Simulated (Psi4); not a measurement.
**TiHCl3O (SMILES Cl[Ti](Cl)(Cl)O) at TPSSh/def2-SVP**

Aim: the energy change on altering one bond length of TiHCl3O at TPSSh/def2-SVP, from 2 runs. 

The results are computed with Psi4 1.11.

**1. The system as given**

TiHCl3O has 6 atoms, charge 0, and is taken as a singlet. SMILES: `Cl[Ti](Cl)(Cl)O`. The coordinates come from a PBE0-D4/def2-TZVP relaxation.

Bond lengths: Cl1–Ti2 2.179 Å, Ti2–Cl3 2.179 Å, Ti2–Cl4 2.180 Å, Ti2–O5 1.745 Å, O5–H6 0.958 Å. Angles: Cl1–Ti2–Cl3 108.5°, Cl1–Ti2–Cl4 110.3°, Cl1–Ti2–O5 109.1°, Cl3–Ti2–Cl4 110.3°, Cl3–Ti2–O5 109.1°, Cl4–Ti2–O5 109.5°, Ti2–O5–H6 146.9°.

**2. Energy and forces at TPSSh/def2-SVP**

Input file cl3hoti.in:

```
memory 2200 mb

molecule {
  Cl
  Ti 1 R2
  Cl 2 R3 1 A3
  Cl 2 R4 3 A4 1 D4
  O 2 R5 3 A5 1 D5
  H 5 R6 2 A6 3 D6

  R2 = 2.178993
  R3 = 2.178883
  A3 = 108.52943
  R4 = 2.17971
  A4 = 110.27077
  D4 = -120.8943
  R5 = 1.744728
  A5 = 109.12654
  D5 = 118.83634
  R6 = 0.957836
  A6 = 146.86831
  D6 = -58.12783
  symmetry c1
  no_reorient
  no_com
}

set {
  basis                def2-SVP
  puream               true
  e_convergence        1e-09
  d_convergence        1e-08
  scf_type             pk
  dft_radial_points    99
  dft_spherical_points 590
}

E, wfn = gradient("tpssh", return_wfn=True)
oeprop(wfn, "WIBERG_LOWDIN_INDICES", "QUADRUPOLE", "MULLIKEN_CHARGES")
```

On the command line:

```console
psi4 -n 1 cl3hoti.in cl3hoti.out
```

cl3hoti.out:

```text
[...]
  Running in c1 symmetry.
[...]
  Nuclear repulsion =  537.727189304694207
[...]
  Multiplicity = 1
[...]
  Nalpha       = 41
  Nbeta        = 41
[...]
    Number of basis functions: 104
[...]
   @RKS iter   1: -2305.28489411667260   -3.65940e-01   8.52190e-03 ADIIS/DIIS
[...]
   @RKS iter  14: -2305.62890974764150   -3.18323e-12   6.89070e-09 DIIS
[...]
    Orbital Energies [Eh]
    ---------------------
    Doubly Occupied:
       1A   -178.778691     2A   -101.359112     3A   -101.358930
       4A   -101.356151     5A    -19.891192     6A    -19.115068
       7A    -16.589294     8A    -16.588761     9A    -16.588673
      10A     -9.386588    11A     -9.386412    12A     -9.383678
      13A     -7.137155    14A     -7.136985    15A     -7.134392
      16A     -7.134337    17A     -7.134224    18A     -7.134068
      19A     -7.133886    20A     -7.131556    21A     -7.130988
      22A     -2.425679    23A     -1.548272    24A     -1.541430
      25A     -1.540973    26A     -0.978586    27A     -0.794998
      28A     -0.787513    29A     -0.785566    30A     -0.527370
      31A     -0.382298    32A     -0.380698    33A     -0.377333
      34A     -0.366548    35A     -0.365019    36A     -0.347653
[...]
  @RKS Final Energy: -2305.62890974764150
   => Energetics <=
    Nuclear Repulsion Energy =            537.7271893046942068
    One-Electron Energy =               -4245.7696365314595823
    Two-Electron Energy =                1525.0675357931718281
    DFT Exchange-Correlation Energy =    -122.6539983140477403
    Empirical Dispersion Energy =           0.0000000000000000
    VV10 Nonlocal Energy =                  0.0000000000000000
    Total Energy =                      -2305.6289097476415009
[...]
  -Total Gradient:
     Atom            X                  Y                   Z
    ------   -----------------  -----------------  -----------------
       1        0.000316982535    -0.000081401240     0.002284687558
       2        0.003017690040    -0.002006357303    -0.001439449684
       3        0.000323142814     0.002128895670    -0.000803557429
       4       -0.001849189382    -0.001323742679    -0.000950729097
       5       -0.012598659332     0.001572398621     0.001243286641
       6        0.010845395374    -0.000285404931    -0.000333099929
[...]
 Multipole Moments:
 ------------------------------------------------------------------------------------
     Multipole            Electronic (a.u.)      Nuclear  (a.u.)        Total (a.u.)
 ------------------------------------------------------------------------------------
 L = 1.  Multiply by 2.5417464519 to convert [e a0] to [Debye]
 Dipole X            :          1.6321905           -2.6969168           -1.0647263
 Dipole Y            :         -0.7416220            0.9690992            0.2274773
 Dipole Z            :         -0.5364623            0.7100349            0.1735726
 Magnitude           :                                                    1.1025042
 L = 2.  Multiply by 1.3450342976 to convert [e a0^2] to [Debye ang]
 Quadrupole XX       :       -295.0334185          256.1792305          -38.8541880
 Quadrupole XY       :        -81.1379887           79.1042941           -2.0336947
[...]
  Mulliken Charges: (a.u.)
   Center  Symbol    Alpha    Beta     Spin     Total
       1    CL     8.59907  8.59907  0.00000 -0.19815
       2    TI    10.61601 10.61601  0.00000  0.76797
       3    CL     8.59904  8.59904  0.00000 -0.19808
       4    CL     8.59830  8.59830  0.00000 -0.19660
       5     O     4.20013  4.20013  0.00000 -0.40026
       6     H     0.38744  0.38744  0.00000  0.22511
   Total alpha = 41.00000, Total beta = 41.00000, Total charge = -0.00000
  Wiberg Bond Indices using Orthogonal Lowdin Orbitals:
[...]
```

Wall time 33 s (1 thread of Intel Xeon 6975P-C (Granite Rapids), shared host); peak memory 1 GiB.

**3. The distorted shape**

Input file cl3hoti.json:

```json
{
  "schema_name": "qcschema_input",
  "schema_version": 1,
  "molecule": {
    "schema_name": "qcschema_molecule",
    "schema_version": 2,
    "symbols": ["Cl", "Ti", "Cl", "Cl", "O", "H"],
    "geometry": [-5.42010302, -2.30248199, 4.77040951, -0.15227413, -0.65662314, -0.17702954, 3.32085351, -2.57562112, 0.92231863, -1.31033609, -1.84951275, -3.94565366, 0.36261955, 2.59996079, -0.16523765, 0.85801125, 4.05276334, 0.79404402],
    "molecular_charge": 0,
    "molecular_multiplicity": 1,
    "fix_symmetry": "c1",
    "fix_com": true,
    "fix_orientation": true
  },
  "driver": "gradient",
  "model": {
    "method": "tpssh",
    "basis": "def2-SVP"
  },
  "keywords": {
    "reference": "rks",
    "puream": true,
    "e_convergence": 1e-09,
    "d_convergence": 1e-08,
    "scf_type": "pk",
    "dft_radial_points": 99,
    "dft_spherical_points": 590,
    "scf_properties": ["MULLIKEN_CHARGES", "WIBERG_LOWDIN_INDICES", "DIPOLE"]
  }
}
```

On the command line:

```console
psi4 --qcschema cl3hoti.json -n 1 --memory 2200MB
```

stdout, cut to the lines that bear on the results:

```text
[...]
  Running in c1 symmetry.
[...]
  Nuclear repulsion =  463.506171410050854
[...]
  Multiplicity = 1
[...]
  Nalpha       = 41
  Nbeta        = 41
[...]
    Number of basis functions: 104
[...]
   @RKS iter   1: -2304.93216106724140   -2.98736e-01   9.48559e-03 DIIS/ADIIS
[...]
   @RKS iter  35: -2305.48745618466228   -3.63798e-12   4.02965e-09 DIIS
[...]
  @RKS Final Energy: -2305.48745618466228
   => Energetics <=
    Nuclear Repulsion Energy =            463.5061714100508539
    One-Electron Energy =               -4096.6286004426037834
    Two-Electron Energy =                1450.2130954571450729
    DFT Exchange-Correlation Energy =    -122.5781226092546774
    Empirical Dispersion Energy =           0.0000000000000000
    VV10 Nonlocal Energy =                  0.0000000000000000
    Total Energy =                      -2305.4874561846622782
[...]
 Multipole Moments:
 ------------------------------------------------------------------------------------
     Multipole            Electronic (a.u.)      Nuclear  (a.u.)        Total (a.u.)
 ------------------------------------------------------------------------------------
 L = 1.  Multiply by 2.5417464519 to convert [e a0] to [Debye]
 Dipole X            :         59.4948014          -57.5540184            1.9407829
 Dipole Y            :        105.4253259         -103.9627290            1.4625969
 Dipole Z            :        -26.5017874           25.2777591           -1.2240283
 Magnitude           :                                                    2.7210427
[...]
  Mulliken Charges: (a.u.)
   Center  Symbol    Alpha    Beta     Spin     Total
       1    CL     8.72016  8.72016  0.00000 -0.44032
       2    TI    10.54631 10.54631  0.00000  0.90738
       3    CL     8.57934  8.57934  0.00000 -0.15868
[...]
  -Total Gradient:
     Atom            X                  Y                   Z
    ------   -----------------  -----------------  -----------------
       1       -0.019678143464    -0.006664773375     0.018183607744
       2        0.009441500468    -0.000422563619    -0.009303433638
       3        0.005914744255    -0.002103448618    -0.000212675092
       4       -0.000382695322    -0.001297119423    -0.005484673203
       5        0.010279022060     0.022076822810     0.002444604981
       6       -0.005525963808    -0.011619811775    -0.005616960133
[...]
```

The result, in JSON:

```text
{
 "driver": "gradient",
 "model": {
  "method": "tpssh",
  "basis": "def2-SVP"
 },
 "success": true,
 "return_result": [-0.019678143464237685, -0.006664773374624996, 0.018183607744195127, 0.009441500467948546, -0.00042256361923993097, -0.009303433638140013, 0.005914744255393539, -0.0021034486179458134, -0.00021267509236296, -0.00038269532189047495, -0.0012971194229613875, -0.005484673202995588, 0.010279022059608262, 0.022076822810063013, 0.002444604980560511, -0.005525963808445902, -0.011619811775285038, -0.005616960133320581],
 "properties": {
  "calcinfo_nbasis": 104,
  "calcinfo_nmo": 104,
  "calcinfo_nalpha": 41,
  "calcinfo_nbeta": 41,
  "calcinfo_natom": 6,
  "nuclear_repulsion_energy": 463.50617141005085,
  "return_energy": -2305.4874561846623,
  "return_gradient": [-0.019678143464237685, -0.006664773374624996, 0.018183607744195127, 0.009441500467948546, -0.00042256361923993097, -0.009303433638140013, 0.005914744255393539, -0.0021034486179458134, -0.00021267509236296, -0.00038269532189047495, -0.0012971194229613875, -0.005484673202995588, 0.010279022059608262, 0.022076822810063013, 0.002444604980560511, -0.005525963808445902, -0.011619811775285038, -0.005616960133320581],
  "scf_one_electron_energy": -4096.628600442604,
  "scf_two_electron_energy": 1450.213095457145,
  "scf_xc_energy": -122.57812260925468,
  "scf_dipole_moment": [1.940782942579105, 1.4625968884077878, -1.2240283017312272],
  "scf_total_energy": -2305.4874561846623,
  "scf_total_gradient": [-0.019678143464237685, -0.006664773374624996, 0.018183607744195127, 0.009441500467948546, -0.00042256361923993097, -0.009303433638140013, 0.005914744255393539, -0.0021034486179458134, -0.00021267509236296, -0.00038269532189047495, -0.0012971194229613875, -0.005484673202995588, 0.010279022059608262, 0.022076822810063013, 0.002444604980560511, -0.005525963808445902, -0.011619811775285038, -0.005616960133320581],
  "scf_iterations": 35
 }
}
```

It took 71 s on 1 thread of Intel Xeon 6975P-C (Granite Rapids), shared host; peak memory 0.97 GiB.

**4. Summary of results**

Level: TPSSh/def2-SVP.

| quantity | value |
| --- | --- |
| first shape: total energy | -2305.62891 Eh |
| first shape: dipole moment | 2.80 D |
| first shape: HOMO energy | -8.41 eV |
| first shape: LUMO energy | -3.72 eV |
| first shape: HOMO–LUMO gap | 4.69 eV |
| first shape: largest force on an atom | 0.656 eV/Å |
| distorted shape: total energy | -2305.48746 Eh |
| distorted shape: dipole moment | 6.92 D |
| distorted shape: HOMO energy | -5.89 eV |
| distorted shape: LUMO energy | -5.26 eV |
| distorted shape: HOMO–LUMO gap | 0.62 eV |
| distorted shape: largest force on an atom | 1.420 eV/Å |
| energy change with the Cl1–Ti2 bond stretched from 2.179 to 3.922 Å | 3.849 eV |

One bond (distorted shape) is far stretched, which a spin-restricted single reference describes badly; a broken-symmetry solution may lie lower. With the Cl1–Ti2 bond stretched from 2.179 to 3.922 Å the energy rises by 3.85 eV (371 kJ/mol). The first shape isn't relaxed at this level, so the change isn't measured from a minimum. A restricted reference can't describe the breaking bond well at this length. The largest force (first shape) is 0.66 eV/Å: the shape isn't a stationary point for this species at this level.
